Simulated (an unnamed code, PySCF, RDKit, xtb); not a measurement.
**Isomers of InIF2, a sample narrowed down**

Which of a sample of isomers of InIF2 is the most stable in the gas at 298.15 K, and what are its properties? The sample is small against all isomers, and the most stable one of this formula need not be in it. One structure proposed beforehand is put among the starts (marked given), to see whether the search confirms or beats it.

Plan: many cheap relaxations first (GFN2-xTB), then density-functional screening, relaxation at PBE0-D4/def2-SVP, vibrations and a final energy. The numbers are computed, not measured.

## (1) Candidates

Isomers were drawn by moving bonds and hydrogen atoms under normal valences; this is a sample, not all of them. O–O, O–halogen and N–halogen bonds and N–N–N chains are not drawn. That gives 1 candidate.

```
label           SMILES     spin
 c050  [F][In]([F])[I]  singlet
```

Candidates are built by distance geometry, with a force field where one applies, in up to four conformers (letters a to d).

## (2) Search with GFN2-xTB

All 2 starts are relaxed the same way. One of them, c050a (given structure), in full:

Contents of start.xyz:

```xyz
4
c050a
F      1.200000     0.749600     1.676100
F      0.723400    -2.009900    -0.403500
I     -1.733900     1.294400    -1.431100
In    -0.134000    -0.094400     0.138200
```

Command:

```console
xtb start.xyz --gfn 2 --opt
```

Log, cut to the lines that bear on the results:

```text
* xtb version 6.7.1
[...]
          :  # basis functions                  28          :
[...]
          :  # electrons                        24          :
[...]
          :  Hamiltonian                  GFN2-xTB          :
[...]
          :  net charge                          0          :
          :  unpaired electrons                  0          :
[...]
   *** convergence criteria satisfied after 15 iterations ***
[...]
   *** GEOMETRY OPTIMIZATION CONVERGED AFTER 9 ITERATIONS ***
[...]
   *** convergence criteria satisfied after 3 iterations ***
[...]
         ::                     SUMMARY                     ::
         :::::::::::::::::::::::::::::::::::::::::::::::::::::
         :: total energy             -14.623052804769 Eh    ::
         :: gradient norm              0.000056411238 Eh/a0 ::
         :: HOMO-LUMO gap              2.369019924282 eV    ::
         ::.................................................::
         :: SCC energy               -14.633285885118 Eh    ::
         :: -> isotropic ES            0.047453519916 Eh    ::
         :: -> anisotropic ES         -0.000273634285 Eh    ::
         :: -> anisotropic XC         -0.007289647783 Eh    ::
         :: -> dispersion             -0.002328661550 Eh    ::
         :: repulsion energy           0.010233080348 Eh    ::
         :: add. restraining           0.000000000000 Eh    ::
         :: total charge              -0.000000000000 e     ::
         :::::::::::::::::::::::::::::::::::::::::::::::::::::
[...]
        12        2.0000           -0.4852409             -13.2041 (HOMO)
        13                         -0.3981810             -10.8351 (LUMO)
[...]
     #   Z          covCN         q      C6AA      α(0)
     1   9          0.687    -0.256    11.843     4.063
     2   9          0.687    -0.256    11.843     4.063
     3  53          0.850     0.073   366.393    33.044
     4  49          2.225     0.438   312.116    36.945
[...]
     #   Z sym  total        # sym  WBO       # sym  WBO       # sym  WBO
 ---------------------------------------------------------------------------
     1   9      1.251 --     4      0.948     3      0.198     2      0.106
     2   9      1.251 --     4      0.948     3      0.198     1      0.106
     3  53      1.392 --     4      0.996     2      0.198     1      0.198
     4  49      2.892 --     3      0.996     1      0.948     2      0.948
 ---------------------------------------------------------------------------
[...]
molecular dipole:
                 x           y           z       tot (Debye)
 q only:       -0.949       0.692      -0.730
   full:       -0.108       0.080      -0.084       0.403
molecular quadrupole (traceless):
[...]
          | TOTAL ENERGY              -14.623052804769 Eh   |
          | GRADIENT NORM               0.000056411238 Eh/α |
          | HOMO-LUMO GAP               2.369019924282 eV   |
           -------------------------------------------------
[...]
```

## (3) Distinct minima at GFN2-xTB

2 of the 2 relaxations converged; 1 ended on a minimum already found. 1 distinct structure remains:

```
label  start     SMILES after     spin  energy (kcal/mol)
c050a  given  [F][In]([F])[I]  singlet                0.0
```

## (4) Screening with a density functional

A choice of the minima (the low ones first, few conformers of a pattern, up to a cap) and the lowest that fell apart get a single point at r2SCAN-D4/def2-SVP on the tight-binding geometry, and one at HF/STO-3G for comparison. The lowest singlets are also tried as triplets at the same geometry (label ending in t). The first, c050a:

Contents of input.yaml:

```yaml
basis:
  gaussian:
    orbitals: def2-SVP
crystal:
  periodic: [false, false, false]
  atoms:
    - {symbol: F, position_ang: [1.045772, 0.713113, 1.604967]}
    - {symbol: F, position_ang: [0.620260, -1.937889, -0.354989]}
    - {symbol: I, position_ang: [-1.724439, 1.252230, -1.341803]}
    - {symbol: In, position_ang: [0.113907, -0.087754, 0.071525]}
hamiltonian:
  xc: r2scan
  dispersion: d4
scf:
  lower_state_search: off
output: {orbitals: {seedname: orbitals}}
```

Command:

```console
dft run input.yaml --threads 2 --pin off --max-ram 5220MiB --events-out events.jsonl --progress --plain --runs-dir runs
```

Log, cut to the lines that bear on the results:

```text
Warning: RAYON_NUM_THREADS=2 ignored (pool sized by the plan → 2); use --threads N
Functional definition: r2SCAN
  name "r2SCAN"
[...]
928 factors; their error is unknown
[...]
mean field -18709.46082073 eV, -687.5600034338 hartree, gradient 6.1e-6 eV, S^2 0.000000; 0 other end points of the search recorded, 0 dependent functions left out
reference -18709.46083567 eV, -687.5600039828 hartree; 32, 32 occupied and 48, 48 virtual orbitals, 928 factors
Total energy: -18709.48080914 eV, -687.5607379942 hartree
Checks for a lower state left out: stability, starts, cluster_reference, orbital_swaps, neighbouring_geometries, increment
```

Run time: 1.2 s. Hardware: 2 threads of Arm Neoverse V2, shared host.

Relative energies in kcal/mol, each column from its lowest structure that stays in one piece:

```
 label           SMILES     spin  GFN2-xTB  HF/STO-3G  r2SCAN-D4/def2-SVP
 c050a  [F][In]([F])[I]  singlet       0.0        0.0                 0.0
c050at  [F][In]([F])[I]  triplet         –          –                84.0
```

## (5) Refinement at PBE0-D4/def2-SVP

2 candidates are relaxed at PBE0-D4/def2-SVP (chosen among the lowest in one piece, with other spins of them). The first, c050a:

Contents of input.yaml:

```yaml
crystal:
  periodic: [false, false, false]
  atoms:
    - {symbol: F, position_ang: [1.045772, 0.713113, 1.604967]}
    - {symbol: F, position_ang: [0.620260, -1.937889, -0.354989]}
    - {symbol: I, position_ang: [-1.724439, 1.252230, -1.341803]}
    - {symbol: In, position_ang: [0.113907, -0.087754, 0.071525]}
basis:
  gaussian: {orbitals: def2-SVP}
hamiltonian: {xc: {name: PBE0}, dispersion: d4}
scf: {lower_state_search: off}
relax: {f_tol: 0.003}
```

Command:

```console
dft run input.yaml --threads 2 --pin off --max-ram 5220MiB --events-out events.jsonl --progress --plain --runs-dir runs
```

Log, cut to the lines that bear on the results:

```text
Warning: RAYON_NUM_THREADS=2 ignored (pool sized by the plan → 2); use --threads N
[...]
Functional definition: PBE0
  name "PBE0"
[...]
1021 factors; integrals over basis functions are off by at most 1.5e-4 eV
[...]
mean field -18701.78489191 eV, -687.2779182527 hartree, gradient 6.2e-6 eV, S^2 0.000000; 0 other end points of the search recorded, 0 dependent functions left out
[...]
reference -18701.78492605 eV, -687.2779195074 hartree; 32, 32 occupied and 48, 48 virtual orbitals, 1021 factors
relax step   1: F+E_penalty+E_count = -18701.86502716 eV  Δ(F+E_penalty+E_count) = +0.000e0 eV  max|allowed force component| = 4.914e-1 eV/Å  Δτ_max = 0.0000 Å  (14 SCF iters, accepted)
[...]
relax step   4: F+E_penalty+E_count = -18701.89346347 eV  Δ(F+E_penalty+E_count) = -6.820e-5 eV  max|allowed force component| = 6.636e-3 eV/Å  Δτ_max = 0.0022 Å  (15 SCF iters, accepted)
[...]
relax step   5: F+E_penalty+E_count = -18701.89347178 eV  Δ(F+E_penalty+E_count) = -8.310e-6 eV  max|allowed force component| = 2.604e-4 eV/Å  Δτ_max = 0.0016 Å  (13 SCF iters, accepted)
Total energy: -18701.89350590 eV, -687.2819097430 hartree
Atom 0 at     1.035217     0.692401     1.581021 Å, force     0.000098    -0.000148     0.000033 eV/Å
Atom 1 at     0.617889    -1.907570    -0.341215 Å, force     0.000120    -0.000012     0.000135 eV/Å
Atom 2 at    -1.698475     1.233370    -1.321933 Å, force    -0.000260     0.000190    -0.000200 eV/Å
Atom 3 at     0.100869    -0.078501     0.061827 Å, force     0.000043    -0.000030     0.000032 eV/Å
Dipole moment:    -0.321757     0.234587    -0.247442 e Å
Checks for a lower state left out: stability, starts, cluster_reference, orbital_swaps, neighbouring_geometries, increment
```

Wall time 7.5 s (2 threads of Arm Neoverse V2, shared host).

Energy change by step (eV): 0.0000, -0.0243, -0.0284, -0.0284, -0.0284.

After the run. Bond lengths: F1–In4 1.943 Å, F2–In4 1.943 Å, I3–In4 2.622 Å. Angles: F1–In4–F2 114.1°, F1–In4–I3 123.0°, F2–In4–I3 123.0°.

## (6) After refinement

```
 label     spin  r2SCAN-D4/def2-SVP (kcal/mol)  PBE0-D4/def2-SVP, relaxed (kcal/mol)     time
 c050a  singlet                            0.0                                   0.0    7.5 s
c050at  triplet                           84.0                                  53.2  2.8 min
```

c050a: Bond lengths: F1–In4 1.943 Å, F2–In4 1.943 Å, I3–In4 2.622 Å. Angles: F1–In4–F2 114.1°, F1–In4–I3 123.0°, F2–In4–I3 123.0°.

c050at: Bond lengths: F1–In4 2.070 Å, F2–In4 1.971 Å, I3–In4 2.986 Å. Angles: F1–In4–F2 109.4°, F1–In4–I3 58.2°, F2–In4–I3 113.7°.

## (7) Vibrations and thermal terms

The lowest few in one piece go on as finalists. Harmonic vibrations at PBE0-D4/def2-SVP test each finalist and give the zero-point energy and the thermal terms. The first, c050a:

Contents of input.yaml:

```yaml
crystal:
  periodic: [false, false, false]
  atoms:
    - symbol: F
      position_ang: [1.035217, 0.692401, 1.581021]
    - symbol: F
      position_ang: [0.617889, -1.907570, -0.341215]
    - symbol: I
      position_ang: [-1.698475, 1.233370, -1.321933]
    - symbol: In
      position_ang: [0.100869, -0.078501, 0.061827]
basis:
  gaussian:
    orbitals: def2-SVP
phonons: {}
scf:
  lower_state_search: off
hamiltonian:
  xc: pbe0
  dispersion: d4
```

Command:

```console
dft run input.yaml --threads 2 --pin off --max-ram 5220MiB --events-out events.jsonl --progress --plain --runs-dir runs
```

Log, cut to the lines that bear on the results:

```text
Warning: RAYON_NUM_THREADS=2 ignored (pool sized by the plan → 2); use --threads N
[... 2 set-up lines as earlier in the session ...]
[...]
1021 factors; integrals over basis functions are off by at most 1.0e-4 eV
[...]
mean field -18701.81236387 eV, -687.2789278285 hartree, gradient 2.0e-6 eV, S^2 0.000000; 0 other end points of the search recorded, 0 dependent functions left out
[...]
reference -18701.81239799 eV, -687.2789290823 hartree; 32, 32 occupied and 48, 48 virtual orbitals, 1021 factors
[...]
1021 factors; integrals over basis functions are off by at most 1.0e-4 eV
mean field -18701.81232474 eV, -687.2789263905 hartree, gradient 2.4e-6 eV, S^2 0.000000; 0 other end points of the search recorded, 0 dependent functions left out
[...]
reference -18701.81235886 eV, -687.2789276443 hartree; 32, 32 occupied and 48, 48 virtual orbitals, 1021 factors
[...]
1021 factors; integrals over basis functions are off by at most 1.0e-4 eV
[...]
mean field -18701.81230174 eV, -687.2789255451 hartree, gradient 2.3e-6 eV, S^2 0.000000; 0 other end points of the search recorded, 0 dependent functions left out
[...]
reference -18701.81233585 eV, -687.2789267989 hartree; 32, 32 occupied and 48, 48 virtual orbitals, 1021 factors
Total energy: -18701.89350593 eV, -687.2819097441 hartree
Atom 0 at     1.035217     0.692401     1.581021 Å, force     0.000099    -0.000147     0.000034 eV/Å
Atom 1 at     0.617889    -1.907570    -0.341215 Å, force     0.000120    -0.000012     0.000134 eV/Å
Atom 2 at    -1.698475     1.233370    -1.321933 Å, force    -0.000259     0.000189    -0.000199 eV/Å
Atom 3 at     0.100869    -0.078501     0.061827 Å, force     0.000040    -0.000029     0.000031 eV/Å
Dipole moment:    -0.321757     0.234587    -0.247442 e Å
Vibrations: 84.74 121.42 132.08 217.70 617.77 637.54 cm⁻¹, zero-point energy 0.112284 eV
Checks for a lower state left out: stability, starts, cluster_reference, orbital_swaps, neighbouring_geometries, increment
```

Wall time 12 s (2 threads of Arm Neoverse V2, shared host).

## (8) Thermal terms of the finalists

At 298.15 K and 1 atm, ideal gas, rigid rotor and harmonic oscillator:

```
 label           SMILES     spin  point group  lowest mode (cm⁻¹)  zero-point (kcal/mol)  G − E (kcal/mol)
 c050a  [F][In]([F])[I]  singlet          C2v                  85                    2.6             -17.9
c050at  [F][In]([F])[I]  triplet           C1                  56                    2.2             -20.3
```

Chiral structures get −RT ln 2 for their mirror image.

## (9) The final energy

Each finalist gets a single point at CCSD(T)/def2-SVP + MP2/def2-TZVPP - MP2/def2-SVP.

c050a, CCSD(T)/def2-SVP:

Contents of input.yaml:

```yaml
crystal:
  periodic: [false, false, false]
  atoms:
    - {symbol: F, position_ang: [1.035217, 0.692401, 1.581021]}
    - {symbol: F, position_ang: [0.617889, -1.907570, -0.341215]}
    - {symbol: I, position_ang: [-1.698475, 1.233370, -1.321933]}
    - {symbol: In, position_ang: [0.100869, -0.078501, 0.061827]}
basis:
  gaussian:
    orbitals: def2-SVP
correlation:
  method: ccsd_t
  frozen_orbitals: {In: 4, I: 4, F: 1}
```

Command:

```console
dft run input.yaml --threads 2 --pin off --max-ram 5220MiB --events-out events.jsonl --progress --plain --runs-dir runs
```

Log, cut to the lines that bear on the results:

```text
Warning: RAYON_NUM_THREADS=2 ignored (pool sized by the plan → 2); use --threads N
Functional definition: HF
  name "HF"
[...]
927 factors; integrals over basis functions are off by at most 2.4e-4 eV
[...]
mean field -18631.05884465 eV, -684.6787839557 hartree, gradient 2.4e-6 eV, S^2 0.000000; 0 other end points of the search recorded, 0 dependent functions left out
10 core orbitals not correlated: weight in the atoms' cores, before any rotation towards them, 1.000 or more for the frozen orbitals, at most 0.000 for the correlated occupied ones
reference -18631.05884465 eV, -684.6787839557 hartree; 22, 22 occupied and 48, 48 virtual orbitals, 927 factors
second order -15.59607386 eV of doubles, -0.00000000 eV of singles
cycle   1  -15.42170667 eV  change    1.7e-1 eV  update   1.1e-1
[...]
cycle   9  -15.87011362 eV  change    4.5e-6 eV  update   3.0e-5
perturbative correction -0.31359699 eV, -0.0115244770 hartree
Total energy: -18647.24255527 eV, -685.2735243510 hartree
```

Wall time 2.6 s (2 threads of Arm Neoverse V2, shared host).

## (10) c050a at MP2/def2-TZVPP

input.yaml: that of step 9 with these lines changed.

```diff
@@ -1 +1,3 @@
+basis:
+  gaussian: {orbitals: def2-TZVPP}
 crystal:
@@ -7,7 +9,2 @@
     - {symbol: In, position_ang: [0.100869, -0.078501, 0.061827]}
-basis:
-  gaussian:
-    orbitals: def2-SVP
-correlation:
-  method: ccsd_t
-  frozen_orbitals: {In: 4, I: 4, F: 1}
+correlation: {method: mp2, frozen_orbitals: {In: 4, I: 4, F: 1}}
```

Command:

```console
dft run input.yaml --threads 2 --pin off --max-ram 5220MiB --events-out events.jsonl --progress --plain --runs-dir runs
```

Log:

```text
Warning: RAYON_NUM_THREADS=2 ignored (pool sized by the plan → 2); use --threads N
[... 2 set-up lines as earlier in the session ...]
  exchange = exact_x
  correlation = 0
1381 factors; integrals over basis functions are off by at most 7.6e-4 eV
mean field evaluation 1: about -18634.8978 eV, gradient 4.6e1 eV
mean field evaluation 2: about -18634.9211 eV, gradient 4.6e1 eV
mean field evaluation 4: about -18638.5838 eV, gradient 1.9e0 eV
mean field evaluation 8: about -18638.6148 eV, gradient 1.9e-1 eV
mean field evaluation 16: about -18638.6150 eV, gradient 2.2e-6 eV
mean field -18638.61501061 eV, -684.9564679330 hartree, gradient 2.2e-6 eV, S^2 0.000000; 0 other end points of the search recorded, 0 dependent functions left out
10 core orbitals not correlated: weight in the atoms' cores, before any rotation towards them, 1.000 or more for the frozen orbitals, at most 0.000 for the correlated occupied ones
reference -18638.61501061 eV, -684.9564679330 hartree; 22, 22 occupied and 130, 130 virtual orbitals, 1381 factors
second order -34.50691917 eV of doubles, -0.00000000 eV of singles
Total energy: -18673.12192978 eV, -686.2245738227 hartree
```

Run time: 2.9 s. Hardware: 2 threads of Arm Neoverse V2, shared host.

## (11) c050at at CCSD(T)/def2-SVP

Contents of input.yaml:

```yaml
crystal:
  periodic: [false, false, false]
  atoms:
    - {symbol: F, position_ang: [0.103266, 0.819002, 1.218696]}
    - {symbol: F, position_ang: [0.526989, -2.140907, -0.173128]}
    - {symbol: I, position_ang: [-1.502274, 1.482775, -0.695757]}
    - {symbol: In, position_ang: [0.927519, -0.221170, -0.370111]}
basis:
  gaussian:
    orbitals: def2-SVP
magnetization:
  spin_polarized: true
  initial_magnetization: 2
correlation:
  method: ccsd_t
  frozen_orbitals: {In: 4, I: 4, F: 1}
scf:
  omitted_lower_state_checks: [cluster_reference]
```

Command:

```console
dft run input.yaml --threads 2 --pin off --max-ram 5220MiB --events-out events.jsonl --progress --plain --runs-dir runs
```

Log, cut to the lines that bear on the results:

```text
Warning: RAYON_NUM_THREADS=2 ignored (pool sized by the plan → 2); use --threads N
[... 2 set-up lines as earlier in the session ...]
[...]
927 factors; integrals over basis functions are off by at most 2.4e-4 eV
[...]
mean field -18628.92574926 eV, -684.6003941459 hartree, gradient 8.7e-6 eV, S^2 2.012826; 6 other end points of the search recorded, 0 dependent functions left out
10 core orbitals not correlated: weight in the atoms' cores, before any rotation towards them, 1.000 or more for the frozen orbitals, at most 0.000 for the correlated occupied ones
reference -18628.92574926 eV, -684.6003941459 hartree; 23, 21 occupied and 47, 49 virtual orbitals, 927 factors
second order -15.01172564 eV of doubles, -0.00000000 eV of singles
cycle   1  -14.91446778 eV  change    9.7e-2 eV  update   1.3e-1
[...]
cycle  14  -15.42811469 eV  change   -1.8e-5 eV  update   4.1e-5
perturbative correction -0.31136975 eV, -0.0114426271 hartree
Total energy: -18644.66523370 eV, -685.1788095304 hartree
Checks for a lower state left out: cluster_reference
```

Run time: 26 s. Hardware: 2 threads of Arm Neoverse V2, shared host; peak memory 0.64 GiB.

## (12) Putting it together

Energies in kcal/mol from c050a; G adds the thermal terms to the CCSD(T)/def2-SVP + MP2/def2-TZVPP - MP2/def2-SVP energy. The columns left of the relaxed level are at the tight-binding geometries.

```
 label           SMILES     spin  r2SCAN-D4/def2-SVP  PBE0-D4/def2-SVP  HF/def2-SVP  MP2/def2-SVP  CCSD(T)/def2-SVP + MP2/def2-TZVPP - MP2/def2-SVP     G  share at equilibrium     T1
 c050a  [F][In]([F])[I]  singlet                 0.0               0.0          0.0           0.0                                               0.0   0.0               100.0 %  0.013
c050at  [F][In]([F])[I]  triplet                84.0              53.2         49.2          62.7                                              61.7  59.3               < 0.1 %  0.018
```

Lowest found: c050a, `[F][In]([F])[I]`, a singlet of point group C2v. Bond lengths: F1–In4 1.943 Å, F2–In4 1.943 Å, I3–In4 2.622 Å. Angles: F1–In4–F2 114.1°, F1–In4–I3 123.0°, F2–In4–I3 123.0°.

```xyz
4

F     1.0352    0.6924    1.5810
F     0.6179   -1.9076   -0.3412
I    -1.6985    1.2334   -1.3219
In    0.1009   -0.0785    0.0618
```

## (13) Density, orbitals and dipole (PBE0/def2-TZVPD)

Contents of input.yaml:

```yaml
crystal:
  periodic: [false, false, false]
  atoms:
    - {symbol: F, position_ang: [1.035217, 0.692401, 1.581021]}
    - {symbol: F, position_ang: [0.617889, -1.907570, -0.341215]}
    - {symbol: I, position_ang: [-1.698475, 1.233370, -1.321933]}
    - {symbol: In, position_ang: [0.100869, -0.078501, 0.061827]}
basis:
  gaussian: {orbitals: def2-TZVPD}
hamiltonian: {xc: pbe0}
output: {forces: true, orbitals: {seedname: orbitals}}
```

Command:

```console
dft run input.yaml --threads 2 --pin off --max-ram 5220MiB --events-out events.jsonl --progress --plain --runs-dir runs
```

Log, cut to the lines that bear on the results:

```text
Warning: RAYON_NUM_THREADS=2 ignored (pool sized by the plan → 2); use --threads N
[... 2 set-up lines as earlier in the session ...]
[...]
1366 factors; their error is unknown
[...]
mean field -18709.40682617 eV, -687.5580191703 hartree, gradient 1.2e-5 eV, S^2 0.000000; 0 other end points of the search recorded, 0 dependent functions left out
[...]
reference -18709.40686513 eV, -687.5580206019 hartree; 32, 32 occupied and 163, 163 virtual orbitals, 1366 factors
Total energy: -18709.40686513 eV, -687.5580206019 hartree
Atom 0 at     1.035217     0.692401     1.581021 Å, force    -0.131110    -0.155392    -0.239211 eV/Å
Atom 1 at     0.617889    -1.907570    -0.341215 Å, force    -0.058980     0.293983     0.093025 eV/Å
Atom 2 at    -1.698475     1.233370    -1.321933 Å, force     0.161866    -0.118014     0.124481 eV/Å
Atom 3 at     0.100869    -0.078501     0.061827 Å, force     0.028223    -0.020577     0.021705 eV/Å
Dipole moment:    -0.362716     0.264450    -0.278941 e Å
```

It took 6.3 s on 2 threads of Arm Neoverse V2, shared host; peak memory 0.54 GiB.

(Part 1 of 2 ends here.)
